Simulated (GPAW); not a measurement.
# MoSe (Pm-3m) in GPAW: notebook

One crystal, MoSe, is run at these levels: LDA+U; tasks: single point.

All numbers are computed with GPAW 26.7.0; they aren't measurements. Logs are shortened: lines on timing, memory, paths and dates and some standing lists are left out, and cuts for length are marked. The log counts tension as positive stress, the text compression.

**1. The structure**

The structure is cubic, space group Pm-3m (No. 221). The conventional cell has a = 3.500 Å, b = 3.500 Å, c = 3.500 Å, α = 90.00°, β = 90.00°, γ = 90.00°. Around Mo (site symmetry m-3m) lie 8 Se at 3.03 Å. Around Se (site symmetry m-3m) lie 8 Mo at 3.03 Å.

The cell was built by a generator and needn't be a form met in nature.

**2. Single point, LDA+U**

run.py

```python
from ase import Atoms
from ase.dft.bandgap import bandgap
from ase.io import write
from ase.units import GPa
from gpaw import GPAW, PW

atoms = Atoms(['Mo', 'Se'],
              cell=[[3.50022959, 0.0, 0.0],
                    [0.0, 3.50022959, 0.0],
                    [0.0, 0.0, 3.50022959]],
              scaled_positions=[[0.0, 0.0, 0.0],
                                [0.5, 0.5, 0.5]],
              pbc=True)

calc = GPAW(mode=PW(600),
            xc='LDA',
            kpts={'size': (8, 8, 8), 'gamma': True},
            occupations={'name': 'fermi-dirac', 'width': 0.05},
            setups={'Mo': ':d,2.0'},
            nbands=20,
            convergence={'density': 1e-05, 'energy': 1e-05},
            maxiter=150,
            txt='gpaw.txt')
atoms.calc = calc
energy = atoms.get_potential_energy()
forces = atoms.get_forces()
stress = atoms.get_stress()
calc.write('gs.gpw')
write('result.traj', atoms)
print(f'Energy: {energy:.6f} eV')
print('Forces (eV/A):')
print(forces.round(4))
print('Stress (GPa):', (stress / GPa).round(3))
print('Fermi level:', round(calc.get_fermi_level(), 4), 'eV')
print(f'Gap: {bandgap(calc)[0]:.4f} eV, direct: {bandgap(calc, direct=True)[0]:.4f} eV')
```

Potentials or basis: the program's PAW data sets (release 1.2.1) made for this functional, pw.

On the command line:

```bash
$ OMP_NUM_THREADS=1 python run.py
```

gpaw.txt:

```text
__  _  _
 | _ |_)|_||  |
 |__||  | ||/\| - 26.7.0

Input parameters:
  mode=PW(ecut=600.0),
  convergence={'density': 1e-05, 'energy': 1e-05},
  kpts=MonkhorstPack(size=(8, 8, 8), gamma=True),
  maxiter=150,
  nbands=20,
  occupations=Occupations(name='fermi-dirac', width=0.05),
  setups={'Mo': ':d,2.0'},
  xc=XC(name='LDA')

Diagonalizing LCAO Hamiltonian
Converting LCAO to pw mode
   .--------.
  /|        |
 * |        |
 | |   Se   |
 | .--------.
 |/        /
 Mo-------*

Atoms  # Å, Bohr magnetons
|   | symbol |        x |        y |        z |    initial magnetic moments |
|---|--------|----------|----------|----------|-----------------------------|
| 0 |     Mo | 0.000000 | 0.000000 | 0.000000 | ( 0.0000,  0.0000,  0.0000) |
| 1 |     Se | 1.750115 | 1.750115 | 1.750115 | ( 0.0000,  0.0000,  0.0000) |

Unit cell  # Å
| periodic |        x |        y |        z |  lengths |    angles |
|----------|----------|----------|----------|----------|-----------|
|      yes | 3.500230 | 0.000000 | 0.000000 | 3.500230 | 90.000000 |
|      yes | 0.000000 | 3.500230 | 0.000000 | 3.500230 | 90.000000 |
|      yes | 0.000000 | 0.000000 | 3.500230 | 3.500230 | 90.000000 |

Number of symmetries: 48
Symmetry operations  # r_c * U_cc + t_c -> r_c
|    | kind |            matrix            |
|----|------|------------------------------|
|  0 |  E   |  1, 0, 0,  0, 1, 0,  0, 0, 1 |
|  1 |  σ   |  1, 0, 0,  0, 1, 0,  0, 0,-1 |
|  2 |  σ   |  1, 0, 0,  0, 0, 1,  0, 1, 0 |
|  3 |  C4  |  1, 0, 0,  0, 0, 1,  0,-1, 0 |
|  4 |  C4  |  1, 0, 0,  0, 0,-1,  0, 1, 0 |
|  5 |  σ   |  1, 0, 0,  0, 0,-1,  0,-1, 0 |
|  6 |  σ   |  1, 0, 0,  0,-1, 0,  0, 0, 1 |
|  7 |  C2  |  1, 0, 0,  0,-1, 0,  0, 0,-1 |
|  8 |  σ   |  0, 1, 0,  1, 0, 0,  0, 0, 1 |
|  9 |  C2  |  0, 1, 0,  1, 0, 0,  0, 0,-1 |
| 10 |  C3  |  0, 1, 0,  0, 0, 1,  1, 0, 0 |
| 11 |  S6  |  0, 1, 0,  0, 0, 1, -1, 0, 0 |
| 12 |  S6  |  0, 1, 0,  0, 0,-1,  1, 0, 0 |
| 13 |  C3  |  0, 1, 0,  0, 0,-1, -1, 0, 0 |
| 14 |  C4  |  0, 1, 0, -1, 0, 0,  0, 0, 1 |
| 15 |  S4  |  0, 1, 0, -1, 0, 0,  0, 0,-1 |
| 16 |  C3  |  0, 0, 1,  1, 0, 0,  0, 1, 0 |
| 17 |  S6  |  0, 0, 1,  1, 0, 0,  0,-1, 0 |
| 18 |  σ   |  0, 0, 1,  0, 1, 0,  1, 0, 0 |
| 19 |  C4  |  0, 0, 1,  0, 1, 0, -1, 0, 0 |
| 20 |  C2  |  0, 0, 1,  0,-1, 0,  1, 0, 0 |
| 21 |  S4  |  0, 0, 1,  0,-1, 0, -1, 0, 0 |
| 22 |  S6  |  0, 0, 1, -1, 0, 0,  0, 1, 0 |
| 23 |  C3  |  0, 0, 1, -1, 0, 0,  0,-1, 0 |
| 24 |  S6  |  0, 0,-1,  1, 0, 0,  0, 1, 0 |
| 25 |  C3  |  0, 0,-1,  1, 0, 0,  0,-1, 0 |
| 26 |  C4  |  0, 0,-1,  0, 1, 0,  1, 0, 0 |
| 27 |  σ   |  0, 0,-1,  0, 1, 0, -1, 0, 0 |
| 28 |  S4  |  0, 0,-1,  0,-1, 0,  1, 0, 0 |
| 29 |  C2  |  0, 0,-1,  0,-1, 0, -1, 0, 0 |
| 30 |  C3  |  0, 0,-1, -1, 0, 0,  0, 1, 0 |
| 31 |  S6  |  0, 0,-1, -1, 0, 0,  0,-1, 0 |
| 32 |  C4  |  0,-1, 0,  1, 0, 0,  0, 0, 1 |
| 33 |  S4  |  0,-1, 0,  1, 0, 0,  0, 0,-1 |
| 34 |  S6  |  0,-1, 0,  0, 0, 1,  1, 0, 0 |
| 35 |  C3  |  0,-1, 0,  0, 0, 1, -1, 0, 0 |
| 36 |  C3  |  0,-1, 0,  0, 0,-1,  1, 0, 0 |
| 37 |  S6  |  0,-1, 0,  0, 0,-1, -1, 0, 0 |
| 38 |  σ   |  0,-1, 0, -1, 0, 0,  0, 0, 1 |
| 39 |  C2  |  0,-1, 0, -1, 0, 0,  0, 0,-1 |
| 40 |  σ   | -1, 0, 0,  0, 1, 0,  0, 0, 1 |
| 41 |  C2  | -1, 0, 0,  0, 1, 0,  0, 0,-1 |
| 42 |  C2  | -1, 0, 0,  0, 0, 1,  0, 1, 0 |
| 43 |  S4  | -1, 0, 0,  0, 0, 1,  0,-1, 0 |
| 44 |  S4  | -1, 0, 0,  0, 0,-1,  0, 1, 0 |
| 45 |  C2  | -1, 0, 0,  0, 0,-1,  0,-1, 0 |
| 46 |  C2  | -1, 0, 0,  0,-1, 0,  0, 0, 1 |
| 47 |  i   | -1, 0, 0,  0,-1, 0,  0, 0,-1 |

BZ-sampling:
  Number of BZ points: 512
  Number of IBZ points: 35

  Monkhorst-Pack size: [8, 8, 8]
  Monkhorst-Pack shift: [0.0625, 0.0625, 0.0625]

K-points  # in reciprocal-cell coordinates
|     |                                coordinates |     weight |
|-----|--------------------------------------------|------------|
|   0 | (  0.00000000,   0.00000000,   0.00000000) | 0.00195312 |
|   1 | (  0.12500000,   0.00000000,   0.00000000) | 0.01171875 |
|   2 | (  0.12500000,   0.12500000,   0.00000000) | 0.02343750 |
|   3 | (  0.12500000,   0.12500000,   0.12500000) | 0.01562500 |
|   4 | (  0.25000000,   0.00000000,   0.00000000) | 0.01171875 |
|   5 | (  0.25000000,   0.12500000,   0.00000000) | 0.04687500 |
|   6 | (  0.25000000,   0.12500000,   0.12500000) | 0.04687500 |
|   7 | (  0.25000000,   0.25000000,   0.00000000) | 0.02343750 |
|   8 | (  0.25000000,   0.25000000,   0.12500000) | 0.04687500 |
|   9 | (  0.25000000,   0.25000000,   0.25000000) | 0.01562500 |
| ... |                                            |            |
|  34 | (  0.50000000,   0.50000000,   0.50000000) | 0.00195312 |

Plane wave coefficients: 1472
Cutoff: 600.0 eV

Spin-components: 1 (collinear spins)
Bands:           20
Projectors:      11
Spin-degeneracy: 2
Datatype:        complex128

Parallelization:
  kpt:    1
  domain: 1
  band:   1

Density:
  Valence electrons: 20.0
  Components: 1
  Grid points: [20 20 20]
  Charge: 0.0  # |e|

Potential:
  Grid points: [20 20 20]

species:
  Mo:
    name:    Molybdenum
    Z:       42.0
    valence: 14
    core:    28
    charge:  0.0  # [|e|]
    Hubbard: {U: 2.0,  # eV
              l: 2,
              scale: True}
    compensation charges:
      type: gauss
      rc: 0.38  # [Å]
      lmax: 2
    cutoffs:
      filter: 2.16  # [Å]
      core: 1.42  # [Å]
    projectors
    | kind |    occ | energy [eV] | rcut [Å] |
    |------|--------|-------------|----------|
    |   4s |  2.000 |     -64.384 |    1.238 |
    |   5s |  1.000 |      -4.319 |    1.238 |
    |   4p |  6.000 |     -38.595 |    1.296 |
    |   5p |  0.000 |      -1.161 |    1.296 |
    |   4d |  5.000 |      -3.933 |    1.296 |
    |    d |        |      23.278 |    1.296 |

    Using partial waves for Mo as LCAO basis

  Se:
    name:    Selenium
    Z:       34.0
    valence: 6
    core:    28
    charge:  0.0  # [|e|]
    compensation charges:
      type: gauss
      rc: 0.27  # [Å]
      lmax: 2
    cutoffs:
      filter: 1.77  # [Å]
      core: 2.67  # [Å]
    projectors
    | kind |    occ | energy [eV] | rcut [Å] |
    |------|--------|-------------|----------|
    |   4s |  2.000 |     -17.472 |    0.847 |
    |   4p |  4.000 |      -6.656 |    1.005 |
    |    s |        |       9.739 |    0.847 |
    |    p |        |      20.555 |    1.005 |
    |    d |        |       0.000 |    0.847 |

    Using partial waves for Se as LCAO basis

Reference energy: -176036.986678  # eV

eigensolver:
  PPCG
  Converge bands: occupied
  niter=2

density mixing:
  MSR1-Mixer
  Pratt-step length: 0.05
  Maximum mixing coefficient: 0.75
  Old densities: 10
  SVD Regularization: 0.005
  Good broyden scale: 1.0
  Trust region scale: 1.0
  Backstep threshold: 4.0
  History deletion threshold: 6.0
  Fourier metric: weight=20.0, sigma=0.015

occupation numbers:
  Fermi-Dirac:
    width: 0.0500  # eV

poisson solver:
  ecut: 4800.0  # eV

xc functional:
  name: None

convergence criteria:
- Maximum integral of absolute [dens]ity change: 1e-05 electrons / valence electron
- Maximum [total energy] change in last 3 cyles: 1e-05 eV / valence electron
- Maximum integral of absolute [eigenst]ate change: 4e-08 eV^2 / valence electron
maximum number of iterations: 150

SCF iterations
|iter     | |      energy | eigst |  dens |
|---------|-|-------------|-------|-------|
|iter:   1| |  -13.141052 | +0.15 |       |
|iter:   2| |  -12.877453 | -1.98 | -1.06 |
|iter:   3| |  -12.359528 | -1.44 | -1.14 |
|iter:   4| |  -12.350084 | -2.90 | -1.70 |
|iter:   5| |  -12.350890 | -3.27 | -1.96 |
|iter:   6| |  -12.353847 | -4.23 | -2.34 |
|iter:   7| |  -12.354218 | -5.28 | -2.82 |
|iter:   8| |  -12.354411 | -5.34 | -3.14 |
|iter:   9| |  -12.354377c| -6.61 | -3.79 |
|iter:  10| |  -12.354370c| -8.37c| -4.35 |
|iter:  11| |  -12.354372c| -8.64c| -5.32c|

Converged in 11 steps
Energy contributions relative to reference atoms: (reference = -176036.986678)

Energy contributions:
  Kinetic:         -34.395139
  Coulomb:          26.231606
  Zero:             -0.273727
  External:          0.000000
  Xc:               -3.901238
  Entropy:          -0.031748
  Spinorbit:         0.000000
  ----------------------------
  Free energy:     -12.370246
  Extrapolated:    -12.354372

dipole moment: (-13.020664, -13.020664, -13.020664)  # |e|*Ang

Fermi level: 8.209
Eigenvalues  # (at kpt = [0.000, 0.000, 0.000])
| band index |      eig [eV] | occ [0-2] |
|------------|---------------|-----------|
|          0 |       -53.071 |     2.000 |
|        ... |               |           |
|          2 |       -27.154 |     2.000 |
|          3 |       -27.154 |     2.000 |
|          4 |        -6.231 |     2.000 |
|          5 |         5.911 |     2.000 |
|          6 |         5.911 |     2.000 |
|          7 |         6.562 |     2.000 |
[... 8 lines left out ...]
|         16 |        21.809 |     0.000 |
|         17 |        21.809 |     0.000 |
|        ... |               |           |
|         19 |        23.908 |     0.000 |

No gap
No difference between direct/indirect transitions

Forces  # eV/Ang
|       x |       y |       z |
|---------|---------|---------|
| 0.00000 | 0.00000 | 0.00000 |  # Mo   0
| 0.00000 | 0.00000 | 0.00000 |  # Se   1

Stress tensor  # eV/Ang^3
|        x |        y |        z |
|----------|----------|----------|
| 0.197659 | 0.000000 | 0.000000 |
| 0.000000 | 0.197659 | 0.000000 |
| 0.000000 | 0.000000 | 0.197659 |

# Writing to gs.gpw (mode='')
```

Wall time 16 s (1 thread of Arm Neoverse V1, shared host); peak memory 0.16 GiB.

Results:

| Item | Value |
| --- | --- |
| Free energy | -12.3702 eV |
| Pressure | -31.7 GPa |
| Band gap on the k mesh | none (metal or under the smearing width) |

Caveat: the pressure on the cell as given is tens of GPa; U without spin polarisation on a metal has little footing.

**3. Single point, LDA+U**

run.py: that of step 2 with these lines changed.

```diff
@@ -18,3 +18,3 @@
             occupations={'name': 'fermi-dirac', 'width': 0.05},
-            setups={'Mo': ':d,2.0'},
+            setups={'Mo': ':d,5.0'},
             nbands=20,
```

Potentials or basis: the program's PAW data sets (release 1.2.1) made for this functional, pw.

On the command line:

```bash
$ OMP_NUM_THREADS=1 python run.py
```

gpaw.txt:

```text
__  _  _
 | _ |_)|_||  |
 |__||  | ||/\| - 26.7.0

Input parameters:
  mode=PW(ecut=600.0),
  convergence={'density': 1e-05, 'energy': 1e-05},
  kpts=MonkhorstPack(size=(8, 8, 8), gamma=True),
  maxiter=150,
  nbands=20,
  occupations=Occupations(name='fermi-dirac', width=0.05),
  setups={'Mo': ':d,5.0'},
  xc=XC(name='LDA')

Diagonalizing LCAO Hamiltonian
Converting LCAO to pw mode
   .--------.
  /|        |
 * |        |
 | |   Se   |
 | .--------.
 |/        /
 Mo-------*

Atoms  # Å, Bohr magnetons
|   | symbol |        x |        y |        z |    initial magnetic moments |
|---|--------|----------|----------|----------|-----------------------------|
| 0 |     Mo | 0.000000 | 0.000000 | 0.000000 | ( 0.0000,  0.0000,  0.0000) |
| 1 |     Se | 1.750115 | 1.750115 | 1.750115 | ( 0.0000,  0.0000,  0.0000) |

Unit cell  # Å
| periodic |        x |        y |        z |  lengths |    angles |
|----------|----------|----------|----------|----------|-----------|
|      yes | 3.500230 | 0.000000 | 0.000000 | 3.500230 | 90.000000 |
|      yes | 0.000000 | 3.500230 | 0.000000 | 3.500230 | 90.000000 |
|      yes | 0.000000 | 0.000000 | 3.500230 | 3.500230 | 90.000000 |

Number of symmetries: 48
Symmetry operations  # r_c * U_cc + t_c -> r_c
|    | kind |            matrix            |
|----|------|------------------------------|
|  0 |  E   |  1, 0, 0,  0, 1, 0,  0, 0, 1 |
|  1 |  σ   |  1, 0, 0,  0, 1, 0,  0, 0,-1 |
|  2 |  σ   |  1, 0, 0,  0, 0, 1,  0, 1, 0 |
|  3 |  C4  |  1, 0, 0,  0, 0, 1,  0,-1, 0 |
|  4 |  C4  |  1, 0, 0,  0, 0,-1,  0, 1, 0 |
|  5 |  σ   |  1, 0, 0,  0, 0,-1,  0,-1, 0 |
|  6 |  σ   |  1, 0, 0,  0,-1, 0,  0, 0, 1 |
|  7 |  C2  |  1, 0, 0,  0,-1, 0,  0, 0,-1 |
|  8 |  σ   |  0, 1, 0,  1, 0, 0,  0, 0, 1 |
|  9 |  C2  |  0, 1, 0,  1, 0, 0,  0, 0,-1 |
| 10 |  C3  |  0, 1, 0,  0, 0, 1,  1, 0, 0 |
| 11 |  S6  |  0, 1, 0,  0, 0, 1, -1, 0, 0 |
| 12 |  S6  |  0, 1, 0,  0, 0,-1,  1, 0, 0 |
| 13 |  C3  |  0, 1, 0,  0, 0,-1, -1, 0, 0 |
| 14 |  C4  |  0, 1, 0, -1, 0, 0,  0, 0, 1 |
| 15 |  S4  |  0, 1, 0, -1, 0, 0,  0, 0,-1 |
| 16 |  C3  |  0, 0, 1,  1, 0, 0,  0, 1, 0 |
| 17 |  S6  |  0, 0, 1,  1, 0, 0,  0,-1, 0 |
| 18 |  σ   |  0, 0, 1,  0, 1, 0,  1, 0, 0 |
| 19 |  C4  |  0, 0, 1,  0, 1, 0, -1, 0, 0 |
| 20 |  C2  |  0, 0, 1,  0,-1, 0,  1, 0, 0 |
| 21 |  S4  |  0, 0, 1,  0,-1, 0, -1, 0, 0 |
| 22 |  S6  |  0, 0, 1, -1, 0, 0,  0, 1, 0 |
| 23 |  C3  |  0, 0, 1, -1, 0, 0,  0,-1, 0 |
| 24 |  S6  |  0, 0,-1,  1, 0, 0,  0, 1, 0 |
| 25 |  C3  |  0, 0,-1,  1, 0, 0,  0,-1, 0 |
| 26 |  C4  |  0, 0,-1,  0, 1, 0,  1, 0, 0 |
[... 121 lines left out ...]
Reference energy: -176036.986678  # eV

eigensolver:
  PPCG
  Converge bands: occupied
  niter=2

density mixing:
  MSR1-Mixer
  Pratt-step length: 0.05
  Maximum mixing coefficient: 0.75
  Old densities: 10
  SVD Regularization: 0.005
  Good broyden scale: 1.0
  Trust region scale: 1.0
  Backstep threshold: 4.0
  History deletion threshold: 6.0
  Fourier metric: weight=20.0, sigma=0.015

occupation numbers:
  Fermi-Dirac:
    width: 0.0500  # eV

poisson solver:
  ecut: 4800.0  # eV

xc functional:
  name: None

convergence criteria:
- Maximum integral of absolute [dens]ity change: 1e-05 electrons / valence electron
- Maximum [total energy] change in last 3 cyles: 1e-05 eV / valence electron
- Maximum integral of absolute [eigenst]ate change: 4e-08 eV^2 / valence electron
maximum number of iterations: 150

SCF iterations
|iter     | |      energy | eigst |  dens |
|---------|-|-------------|-------|-------|
|iter:   1| |   -9.391052 | +0.15 |       |
|iter:   2| |   -9.145069 | -1.98 | -1.06 |
|iter:   3| |   -8.660012 | -1.42 | -1.13 |
|iter:   4| |   -8.701700 | -2.82 | -1.69 |
|iter:   5| |   -8.858017 | -3.03 | -1.85 |
|iter:   6| |  -10.664356 | -2.17 | -1.83 |
|iter:   7| |  -11.257684 | -1.97 | -1.52 |
|iter:   8| |  -11.124034 | -1.96 | -1.85 |
|iter:   9| |  -11.328366 | -2.01 | -1.78 |
|iter:  10| |  -11.139122 | -2.01 | -2.05 |
|iter:  11| |  -11.455373 | -2.34 | -1.78 |
|iter:  12| |  -11.453838 | -3.94 | -2.85 |
|iter:  13| |  -11.456675 | -4.38 | -2.81 |
|iter:  14| |  -11.456697 | -6.37 | -3.80 |
|iter:  15| |  -11.456700c| -7.38 | -4.33 |
|iter:  16| |  -11.456700c| -8.56c| -5.66c|

Converged in 16 steps
Energy contributions relative to reference atoms: (reference = -176036.986678)

Energy contributions:
  Kinetic:           0.178145
  Coulomb:          -0.117096
  Zero:             -0.737938
  External:          0.000000
  Xc:              -10.779812
  Entropy:          -0.000000
  Spinorbit:         0.000000
  ----------------------------
  Free energy:     -11.456700
  Extrapolated:    -11.456700

dipole moment: (-12.855683, -12.855683, -12.855683)  # |e|*Ang

Fermi level: 8.518
Eigenvalues  # (at kpt = [0.000, 0.000, 0.000])
| band index |      eig [eV] | occ [0-2] |
|------------|---------------|-----------|
|          0 |       -52.314 |     2.000 |
|        ... |               |           |
|          2 |       -26.498 |     2.000 |
|          3 |       -26.498 |     2.000 |
|          4 |        -5.860 |     2.000 |
|          5 |         3.659 |     2.000 |
|          6 |         3.659 |     2.000 |
|          7 |         6.869 |     2.000 |
[... 8 lines left out ...]
|         16 |        22.007 |     0.000 |
|         17 |        22.007 |     0.000 |
|        ... |               |           |
|         19 |        23.331 |     0.000 |

Gap: 1.005 eV
Transition (v -> c):
  (s=0, k=30, n=9, [0.50, 0.50, 0.00]) -> (s=0, k=0, n=10, [0.00, 0.00, 0.00])
Direct/indirect transitions are different
Direct gap: 1.813 eV
Transition at: (s=0, k=30, n=9, [0.50, 0.50, 0.00])

Forces  # eV/Ang
|        x |        y |        z |
|----------|----------|----------|
|  0.00000 |  0.00000 |  0.00000 |  # Mo   0
| -0.00000 | -0.00000 | -0.00000 |  # Se   1

Stress tensor  # eV/Ang^3
|        x |        y |        z |
|----------|----------|----------|
| 0.077995 | 0.000000 | 0.000000 |
| 0.000000 | 0.077995 | 0.000000 |
| 0.000000 | 0.000000 | 0.077995 |

# Writing to gs.gpw (mode='')
```

It took 23 s on 1 thread of Arm Neoverse V1, shared host; peak memory 0.16 GiB.

Results:

| Item | Value |
| --- | --- |
| Free energy | -11.4567 eV |
| Pressure | -12.5 GPa |
| Band gap on the k mesh | 1.01 eV, indirect (least direct gap 1.81 eV) |

A k mesh can miss the band edges.

(Continued in part 2 of 2.)
